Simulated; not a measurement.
# Cd2SO: how the settings move a single-point run

How sensitive is a single-point run of Cd2SO to its settings? A reference run comes first, then six runs with altered input. The cell is built on a prototype (ordering on rocksalt) and needn't be the phase found in nature.

Computed with an electronic-structure code (reference: DFT, PBE, plane waves, PAW, unless a step's input says otherwise).

2 further runs of the same task are left out: 2 that didn't finish.

## Step 1: The structure to begin with

It takes space group P4/mmm (No. 123, tetragonal). The conventional cell has a = 3.651 Å, b = 3.651 Å, c = 5.033 Å, α = 90.00°, β = 90.00°, γ = 90.00°. O (site symmetry 4/mmm) is surrounded by 6 Cd at 2.52 to 2.58 Å. Around Cd (site symmetry 4/mmm) lie 2 O at 2.52 Å and 4 S at 2.58 Å. Around S (site symmetry 4/mmm) lie 6 Cd at 2.52 to 2.58 Å. Around Cd (site symmetry 4/mmm) lie 2 S at 2.52 Å and 4 O at 2.58 Å.

Coordinates:

```cif
data_structure
_symmetry_space_group_name_H-M 'P4/mmm'
_symmetry_Int_Tables_number 123
_cell_length_a 3.6508
_cell_length_b 3.6508
_cell_length_c 5.0329
_cell_angle_alpha 90.000
_cell_angle_beta 90.000
_cell_angle_gamma 90.000
_cell_volume 67.08
loop_
_atom_site_label
_atom_site_type_symbol
_atom_site_symmetry_multiplicity
_atom_site_Wyckoff_symbol
_atom_site_fract_x
_atom_site_fract_y
_atom_site_fract_z
_atom_site_occupancy
O1 O 1 a 0.00000 0.00000 0.00000 1
Cd1 Cd 1 b 0.00000 0.00000 0.50000 1
S1 S 1 d 0.50000 0.50000 0.50000 1
Cd2 Cd 1 c 0.50000 0.50000 0.00000 1
```

## Step 2: Baseline

File input.yaml:

```yaml
crystal:
  lattice:
    - [3.6508323041, 0.0, 0.0]
    - [0.0, 3.6508323041, 0.0]
    - [0.0, 0.0, 5.0328770231]
  atoms:
    - { symbol: O, position: [0.0, 0.0, 0.0] }
    - { symbol: Cd, position: [0.0, 0.0, 0.5] }
    - { symbol: S, position: [0.5, 0.5, 0.5] }
    - { symbol: Cd, position: [0.5, 0.5, 0.0] }
kpoints:
  mp_grid: { grid: [6, 6, 4] }
hamiltonian:
  xc: pbe
scf:
  occupations: { method: fermi_dirac, width: 0.02 }
  n_extra_bands: 5
output:
  forces: true
  stress: true
  eigenvalues: true
```

Started as:

```console
$ dft run input.yaml --threads 4 --pin off --max-ram 3686MiB --backend cpu --events-out ev --progress --plain --runs-dir out
```

Log, shortened:

```text
Warning: RAYON_NUM_THREADS=4 ignored (pool sized by the plan → 4); use --threads N
scf.n_extra_bands = 5 over 26 filled bands (N_el = 52.0): the run solves 31 bands
[...]
Pseudopotentials: kind: paw
Pseudopotential: O, paw, valence charge 6, recommended cutoff 420 eV (normal), O.paw
Pseudopotential: Cd, paw, valence charge 20, recommended cutoff 420 eV (normal), Cd.paw
Pseudopotential: S, paw, valence charge 6, recommended cutoff 420 eV (normal), S.paw
Functional definition: PBE
[...]
Crystal: 4 atoms, lattice volume = 67.081 Å³
Basis set: ecut = 420 eV, 1297 PW (Γ), exchange–correlation on 50×50×72 points (8 copies of the dense FFT grid, shifted against one another)
Bands: 31, of which v1, the nominal top of the filled ones, is band 26 counted from 1 (25 counted from 0)
Symmetry: 16 space group operations
Space group: P4/mmm (ITA 123), of the structure as read, at distance tolerance 4.1e-5 Å
k-points: 30 of 144
[...]
SCF iter   1: F=—  HF=-17978.316044 eV  |F-HF|=—  |Δ(HF+E_count)|=         —  Δρ=1.82e-3  dr2=3.28e-3  ethr=1.77e-3  ⟨swp⟩=6.1  Hψ=3681  notcnv=0
[...]
SCF iter   6: F=-17978.316476 eV  HF=-17978.316476 eV  |F-HF|=5.71e-9  |Δ(HF+E_count)|=   1.28e-7  Δρ=9.24e-6  dr2=5.97e-8  ethr=1.92e-10  ⟨swp⟩=5.6  Hψ=4114  notcnv=0
[...]
SCF converged after 6 iterations
Free energy (F): -17978.316476 eV
[...]
E sigma→0 (E₀):  -17978.316319 eV
Entropy (-TS):   -0.000315 eV (-0.079 meV/atom)
Fermi energy:    11.113466 eV
[...]
--- Forces (eV/Å), atoms counted from 1 ---
  atom   1  O      0.00000000     0.00000000     0.00000000
  atom   2  Cd    -0.00000000    -0.00000000     0.00000000
  atom   3  S      0.00000000    -0.00000000     0.00000000
  atom   4  Cd     0.00000000     0.00000000     0.00000000
[...]
--- Stress (GPa, compression-positive) ---
        2.842039       0.000000       0.000000
        0.000000       2.842039       0.000000
        0.000000       0.000000       3.105580
  P = ⅓ Tr σ = 2.9299 GPa (29.299 kbar)
--- Band table (eV; the first three rows and the last of 30) ---
[...]
```

Wall time 0.76 s (4 threads of Arm Neoverse V2, shared host); peak memory 0.38 GiB.

## Step 3: The same system, input altered

Edit input.yaml of step 2 so:

```diff
@@ -17,2 +17,4 @@
   n_extra_bands: 5
+  mixing: { beta: 1.0 }
+  max_iter: 57
 output:
```

Started as:

```console
$ dft run input.yaml --threads 4 --pin off --max-ram 3686MiB --backend cpu --events-out ev --progress --plain --runs-dir out
```

Log, shortened:

```text
Warning: RAYON_NUM_THREADS=4 ignored (pool sized by the plan → 4); use --threads N
scf.n_extra_bands = 5 over 26 filled bands (N_el = 52.0): the run solves 31 bands
[...]
[... 5 set-up lines as earlier in the session ...]
[...]
Crystal: 4 atoms, lattice volume = 67.081 Å³
Basis set: ecut = 420 eV, 1297 PW (Γ), exchange–correlation on 50×50×72 points (8 copies of the dense FFT grid, shifted against one another)
Bands: 31, of which v1, the nominal top of the filled ones, is band 26 counted from 1 (25 counted from 0)
[... 2 set-up lines as earlier in the session ...]
k-points: 30 of 144
[...]
SCF iter   1: F=—  HF=-17978.316044 eV  |F-HF|=—  |Δ(HF+E_count)|=         —  Δρ=1.82e-3  dr2=3.28e-3  ethr=1.77e-3  ⟨swp⟩=6.1  Hψ=3681  notcnv=0
[...]
SCF iter   6: F=-17978.316476 eV  HF=-17978.316476 eV  |F-HF|=1.40e-9  |Δ(HF+E_count)|=   1.76e-7  Δρ=9.47e-6  dr2=7.13e-8  ethr=1.92e-10  ⟨swp⟩=6.0  Hψ=4081  notcnv=0
[...]
SCF converged after 6 iterations
Free energy (F): -17978.316476 eV
[...]
E sigma→0 (E₀):  -17978.316319 eV
Entropy (-TS):   -0.000316 eV (-0.079 meV/atom)
Fermi energy:    11.113509 eV
[...]
--- Forces (eV/Å), atoms counted from 1 ---
  atom   1  O      0.00000000     0.00000000     0.00000000
  atom   2  Cd    -0.00000000     0.00000000     0.00000000
  atom   3  S      0.00000000     0.00000000     0.00000000
  atom   4  Cd     0.00000000     0.00000000     0.00000000
[...]
--- Stress (GPa, compression-positive) ---
        2.842168       0.000000       0.000000
        0.000000       2.842168       0.000000
        0.000000       0.000000       3.105690
  P = ⅓ Tr σ = 2.9300 GPa (29.300 kbar)
--- Band table (eV; the first three rows and the last of 30) ---
[...]
```

Run time: 0.77 s. Hardware: 4 threads of Arm Neoverse V2, shared host; peak memory 0.38 GiB.

## Step 4: Can this result be trusted?

The run converged and reported no error. Convergence says nothing about whether the input makes sense.

The suspect setting: scf.mixing.beta is 1.0. What could go wrong: mixing too aggressive. Here it converged all the same; such a setting changes the road, not the converged state.

The way back: delete scf.mixing.beta (the default then holds).

Energy and cycle count are those of the reference, so the change (mixing) left the result and the number of cycles as they were.

## Step 5: Variant: preconditioner none

Edit input.yaml of step 2 so:

```diff
@@ -17,2 +17,3 @@
   n_extra_bands: 5
+  mixing: { preconditioner: none }
 output:
```

Started as:

```console
$ dft run input.yaml --threads 4 --pin off --max-ram 3686MiB --backend cpu --events-out ev --progress --plain --runs-dir out
```

Log, shortened:

```text
Warning: RAYON_NUM_THREADS=4 ignored (pool sized by the plan → 4); use --threads N
scf.n_extra_bands = 5 over 26 filled bands (N_el = 52.0): the run solves 31 bands
[...]
[... 5 set-up lines as earlier in the session ...]
[...]
Crystal: 4 atoms, lattice volume = 67.081 Å³
Basis set: ecut = 420 eV, 1297 PW (Γ), exchange–correlation on 50×50×72 points (8 copies of the dense FFT grid, shifted against one another)
Bands: 31, of which v1, the nominal top of the filled ones, is band 26 counted from 1 (25 counted from 0)
[... 2 set-up lines as earlier in the session ...]
k-points: 30 of 144
[...]
SCF iter   1: F=—  HF=-17978.316044 eV  |F-HF|=—  |Δ(HF+E_count)|=         —  Δρ=1.82e-3  dr2=3.28e-3  ethr=1.77e-3  ⟨swp⟩=6.1  Hψ=3681  notcnv=0
[...]
SCF iter   6: F=-17978.316476 eV  HF=-17978.316476 eV  |F-HF|=7.56e-9  |Δ(HF+E_count)|=   2.66e-6  Δρ=1.09e-5  dr2=8.45e-8  ethr=1.92e-10  ⟨swp⟩=6.0  Hψ=4314  notcnv=0
[...]
SCF converged after 6 iterations
Free energy (F): -17978.316476 eV
[...]
E sigma→0 (E₀):  -17978.316319 eV
Entropy (-TS):   -0.000316 eV (-0.079 meV/atom)
Fermi energy:    11.113568 eV
[...]
--- Forces (eV/Å), atoms counted from 1 ---
  atom   1  O     -0.00000000     0.00000000     0.00000000
  atom   2  Cd    -0.00000000    -0.00000000     0.00000000
  atom   3  S      0.00000000     0.00000000     0.00000000
  atom   4  Cd     0.00000000     0.00000000     0.00000000
[...]
--- Stress (GPa, compression-positive) ---
        2.842115       0.000000       0.000000
        0.000000       2.842115       0.000000
        0.000000       0.000000       3.105591
  P = ⅓ Tr σ = 2.9299 GPa (29.299 kbar)
--- Band table (eV; the first three rows and the last of 30) ---
[...]
```

Run time: 0.76 s. Hardware: 4 threads of Arm Neoverse V2, shared host; peak memory 0.38 GiB.

Energy and cycle count are those of the reference, so the change (mixing) left the result and the number of cycles as they were.

## Step 6: Variant: mp_grid.grid [2, 2, 2]

Edit input.yaml of step 2 so:

```diff
@@ -11,3 +11,3 @@
 kpoints:
-  mp_grid: { grid: [6, 6, 4] }
+  mp_grid: { grid: [2, 2, 2] }
 hamiltonian:
```

Started as:

```console
$ dft run input.yaml --threads 4 --pin off --max-ram 3686MiB --backend cpu --events-out ev --progress --plain --runs-dir out
```

Log, shortened:

```text
Warning: RAYON_NUM_THREADS=4 ignored (pool sized by the plan → 4); use --threads N
scf.n_extra_bands = 5 over 26 filled bands (N_el = 52.0): the run solves 31 bands
[...]
[... 5 set-up lines as earlier in the session ...]
[...]
Crystal: 4 atoms, lattice volume = 67.081 Å³
Basis set: ecut = 420 eV, 1297 PW (Γ), exchange–correlation on 50×50×72 points (8 copies of the dense FFT grid, shifted against one another)
Bands: 31, of which v1, the nominal top of the filled ones, is band 26 counted from 1 (25 counted from 0)
[... 2 set-up lines as earlier in the session ...]
k-points: 6 of 8
[...]
SCF iter   1: F=—  HF=-17977.282222 eV  |F-HF|=—  |Δ(HF+E_count)|=         —  Δρ=1.20e-2  dr2=1.10e-1  ethr=1.77e-3  ⟨swp⟩=5.5  Hψ=722  notcnv=0
[...]
SCF iter   9: F=-17977.254284 eV  HF=-17977.254284 eV  |F-HF|=1.41e-8  |Δ(HF+E_count)|=   2.46e-7  Δρ=6.06e-6  dr2=2.58e-8  ethr=1.92e-10  ⟨swp⟩=6.0  Hψ=768  notcnv=0
[...]
SCF converged after 9 iterations
Free energy (F): -17977.254284 eV
[...]
E sigma→0 (E₀):  -17977.249034 eV
Entropy (-TS):   -0.010500 eV (-2.625 meV/atom)
Fermi energy:    11.219800 eV
[...]
--- Forces (eV/Å), atoms counted from 1 ---
  atom   1  O     -0.00000000    -0.00000000     0.00000000
  atom   2  Cd     0.00000000    -0.00000000     0.00000000
  atom   3  S      0.00000000     0.00000000     0.00000000
  atom   4  Cd    -0.00000000     0.00000000     0.00000000
[...]
--- Stress (GPa, compression-positive) ---
        9.345570       0.000000       0.000000
        0.000000       9.345570       0.000000
        0.000000       0.000000      -0.673531
  P = ⅓ Tr σ = 6.0059 GPa (60.059 kbar)
--- Band table (eV; the first three rows and the last of 6) ---
[...]
```

Run time: 0.39 s. Hardware: 4 threads of Arm Neoverse V2, shared host; peak memory 0.32 GiB.

Changing the k-point mesh moves the energy by +265.5 meV/atom, and the pressure goes from 2.9 to 6.0 GPa and the gap on the mesh goes from 0.08 to 0.04 eV. Sampling errors of the energy have no fixed sign. A gap read on a mesh depends on which points the mesh holds, and a coarse mesh shifts the density too.

## Step 7: Changing settings: n_extra_bands 1

Edit input.yaml of step 2 so:

```diff
@@ -16,3 +16,3 @@
   occupations: { method: fermi_dirac, width: 0.02 }
-  n_extra_bands: 5
+  n_extra_bands: 1
 output:
```

Started as:

```console
$ dft run input.yaml --threads 4 --pin off --max-ram 3686MiB --backend cpu --events-out ev --progress --plain --runs-dir out
```

Log, shortened:

```text
Warning: RAYON_NUM_THREADS=4 ignored (pool sized by the plan → 4); use --threads N
scf.n_extra_bands = 1 over 26 filled bands (N_el = 52.0): the run solves 27 bands
[...]
[... 5 set-up lines as earlier in the session ...]
[...]
Crystal: 4 atoms, lattice volume = 67.081 Å³
Basis set: ecut = 420 eV, 1297 PW (Γ), exchange–correlation on 50×50×72 points (8 copies of the dense FFT grid, shifted against one another)
Bands: 27, of which v1, the nominal top of the filled ones, is band 26 counted from 1 (25 counted from 0)
[... 2 set-up lines as earlier in the session ...]
k-points: 30 of 144
[...]
SCF iter   1: F=—  HF=-17978.316134 eV  |F-HF|=—  |Δ(HF+E_count)|=         —  Δρ=1.73e-3  dr2=2.98e-3  ethr=1.77e-3  ⟨swp⟩=5.8  Hψ=2935  notcnv=0
[...]
SCF iter   7: F=-17978.316476 eV  HF=-17978.316476 eV  |F-HF|=1.82e-9  |Δ(HF+E_count)|=   4.17e-8  Δρ=5.10e-6  dr2=1.11e-8  ethr=1.92e-10  ⟨swp⟩=4.0  Hψ=2961  notcnv=0
[...]
SCF converged after 7 iterations
Free energy (F): -17978.316476 eV
[...]
E sigma→0 (E₀):  -17978.316319 eV
Entropy (-TS):   -0.000315 eV (-0.079 meV/atom)
Fermi energy:    11.113437 eV
[...]
--- Forces (eV/Å), atoms counted from 1 ---
  atom   1  O     -0.00000000     0.00000000     0.00000000
  atom   2  Cd    -0.00000000     0.00000000     0.00000000
  atom   3  S      0.00000000     0.00000000     0.00000000
  atom   4  Cd    -0.00000000    -0.00000000     0.00000000
[...]
--- Stress (GPa, compression-positive) ---
        2.841850       0.000000       0.000000
        0.000000       2.841850       0.000000
        0.000000       0.000000       3.105296
  P = ⅓ Tr σ = 2.9297 GPa (29.297 kbar)
--- Band table (eV; the first three rows and the last of 30) ---
[... band rows left out ...]
[...]
```

It took 0.86 s on 4 threads of Arm Neoverse V2, shared host; peak memory 0.38 GiB.

Same state: the changed band count leaves the energy within 0.5 meV/atom. Cost: 7 SCF cycles against 6.

## Step 8: Changing settings: ecutwfc 350

Edit input.yaml of step 2 so:

```diff
@@ -21 +21,3 @@
   eigenvalues: true
+basis:
+  ecutwfc: 350
```

Started as:

```console
$ dft run input.yaml --threads 4 --pin off --max-ram 3686MiB --backend cpu --events-out ev --progress --plain --runs-dir out
```

Log, shortened:

```text
Warning: basis.ecutwfc = 350 eV is below the records' recommended 420 eV, and the density's cutoff is lower with it unless basis.ecutrho_ratio is high enough to keep the records' density cutoff: compare with a run at a higher cutoff
Warning: RAYON_NUM_THREADS=4 ignored (pool sized by the plan → 4); use --threads N
scf.n_extra_bands = 5 over 26 filled bands (N_el = 52.0): the run solves 31 bands
[...]
[... 5 set-up lines as earlier in the session ...]
[...]
Crystal: 4 atoms, lattice volume = 67.081 Å³
Basis set: ecut = 350 eV, 1015 PW (Γ), exchange–correlation on 48×48×64 points (8 copies of the dense FFT grid, shifted against one another)
Bands: 31, of which v1, the nominal top of the filled ones, is band 26 counted from 1 (25 counted from 0)
[... 2 set-up lines as earlier in the session ...]
k-points: 30 of 144
[...]
SCF iter   1: F=—  HF=-17978.222459 eV  |F-HF|=—  |Δ(HF+E_count)|=         —  Δρ=3.10e-3  dr2=2.56e-3  ethr=1.77e-3  ⟨swp⟩=5.8  Hψ=3584  notcnv=0
[...]
SCF iter   7: F=-17978.223892 eV  HF=-17978.223892 eV  |F-HF|=1.73e-9  |Δ(HF+E_count)|=   2.64e-8  Δρ=3.18e-6  dr2=6.40e-9  ethr=1.92e-10  ⟨swp⟩=6.8  Hψ=3479  notcnv=0
[...]
SCF converged after 7 iterations
Free energy (F): -17978.223892 eV
[...]
E sigma→0 (E₀):  -17978.223730 eV
Entropy (-TS):   -0.000323 eV (-0.081 meV/atom)
Fermi energy:    11.112107 eV
[...]
--- Forces (eV/Å), atoms counted from 1 ---
  atom   1  O     -0.00000000     0.00000000     0.00000000
  atom   2  Cd    -0.00000000     0.00000000     0.00000000
  atom   3  S      0.00000000     0.00000000     0.00000000
  atom   4  Cd     0.00000000    -0.00000000     0.00000000
[...]
--- Stress (GPa, compression-positive) ---
        2.786833       0.000000       0.000000
        0.000000       2.786833       0.000000
        0.000000       0.000000       3.071569
  P = ⅓ Tr σ = 2.8817 GPa (28.817 kbar)
--- Band table (eV; the first three rows and the last of 30) ---
[...]
```

It took 0.62 s on 4 threads of Arm Neoverse V2, shared host; peak memory 0.35 GiB.

Changing the cutoff moves the energy by +23.1 meV/atom. The lower cutoff gives the higher energy: the smaller basis describes the state less well. The log warns that the cutoff is under what these potentials recommend, so the shift is basis error.

## Step 9: Variant: occupations.width 0.001

Edit input.yaml of step 2 so:

```diff
@@ -15,3 +15,3 @@
 scf:
-  occupations: { method: fermi_dirac, width: 0.02 }
+  occupations: { method: fermi_dirac, width: 0.001 }
   n_extra_bands: 5
```

Started as:

```console
$ dft run input.yaml --threads 4 --pin off --max-ram 3686MiB --backend cpu --events-out ev --progress --plain --runs-dir out
```

Log, shortened:

```text
Warning: RAYON_NUM_THREADS=4 ignored (pool sized by the plan → 4); use --threads N
scf.n_extra_bands = 5 over 26 filled bands (N_el = 52.0): the run solves 31 bands
[...]
[... 5 set-up lines as earlier in the session ...]
[...]
Crystal: 4 atoms, lattice volume = 67.081 Å³
Basis set: ecut = 420 eV, 1297 PW (Γ), exchange–correlation on 50×50×72 points (8 copies of the dense FFT grid, shifted against one another)
Bands: 31, of which v1, the nominal top of the filled ones, is band 26 counted from 1 (25 counted from 0)
[... 2 set-up lines as earlier in the session ...]
k-points: 30 of 144
[...]
SCF iter   1: F=—  HF=-17978.315834 eV  |F-HF|=—  |Δ(HF+E_count)|=         —  Δρ=1.81e-3  dr2=2.87e-3  ethr=1.77e-3  ⟨swp⟩=6.1  Hψ=3693  notcnv=0
[...]
SCF iter   6: F=-17978.316360 eV  HF=-17978.316360 eV  |F-HF|=1.49e-8  |Δ(HF+E_count)|=   2.28e-7  Δρ=1.05e-5  dr2=8.33e-8  ethr=1.92e-10  ⟨swp⟩=6.0  Hψ=4189  notcnv=0
[...]
SCF converged after 6 iterations
Free energy (F): -17978.316360 eV
[...]
E sigma→0 (E₀):  -17978.316360 eV
Fermi energy:    11.106673 eV
[...]
--- Forces (eV/Å), atoms counted from 1 ---
  atom   1  O     -0.00000000    -0.00000000     0.00000000
  atom   2  Cd    -0.00000000    -0.00000000     0.00000000
  atom   3  S      0.00000000     0.00000000     0.00000000
  atom   4  Cd     0.00000000     0.00000000     0.00000000
[...]
--- Stress (GPa, compression-positive) ---
        2.853013       0.000000       0.000000
        0.000000       2.853013       0.000000
        0.000000       0.000000       3.070780
  P = ⅓ Tr σ = 2.9256 GPa (29.256 kbar)
--- Band table (eV; the first three rows and the last of 30) ---
[...]
```

Run time: 0.82 s. Hardware: 4 threads of Arm Neoverse V2, shared host; peak memory 0.38 GiB.

Changing the smearing leaves the energy as it was (0.0 meV/atom).

## Step 10: Comparison

```csv
run,ending,energy change,pressure (GPa),gap (eV),force (eV/Å),cycles,time
reference,converged,0,2.9,0.08,0.00,6,0.76 s
1: mixing.beta 1.0,converged,0.0 meV/atom,2.9,0.08,0.00,6,0.77 s
2: preconditioner none,converged,0.0 meV/atom,2.9,0.08,0.00,6,0.76 s
"3: mp_grid.grid [2, 2, 2]",converged,+265.5 meV/atom,6.0,0.04,0.00,9,0.39 s
4: n_extra_bands 1,converged,0.0 meV/atom,2.9,0.08,0.00,7,0.86 s
5: ecutwfc 350,converged,+23.1 meV/atom,2.9,0.08,0.00,7,0.62 s
6: occupations.width 0.001,converged,0.0 meV/atom (σ→0),2.9,0.07,0.00,6,0.82 s
```

Residual by cycle in the longest SCF loop of each run; runs are numbered as in the table. The quantity is the density residual dr2, in eV.

```csv
cycle,reference,run 1,run 2,run 3,run 4,run 5,run 6
1,0.00328,0.00328,0.00328,0.11,0.00298,0.00256,0.00287
2,7.8e-4,0.00575,0.00625,0.0399,6.4e-4,8.3e-4,6.5e-4
3,1.2e-4,7.7e-4,3.4e-4,0.00613,3.2e-4,1.1e-4,1.1e-4
4,5.1e-6,3.6e-5,1.0e-5,0.00162,2.9e-5,1.1e-5,6.6e-6
5,8.8e-7,2.0e-6,9.1e-7,3.9e-4,2.1e-6,1.1e-6,1.2e-6
6,6.0e-8,7.1e-8,8.4e-8,1.3e-4,1.1e-7,1.4e-7,8.3e-8
7,-,-,-,4.6e-5,1.1e-8,6.4e-9,-
8,-,-,-,4.5e-6,-,-,-
9,-,-,-,2.6e-8,-,-,-
```

Run 5 ran under the cutoff that the potentials recommend, as the log warns, so basis error is mixed into its values.
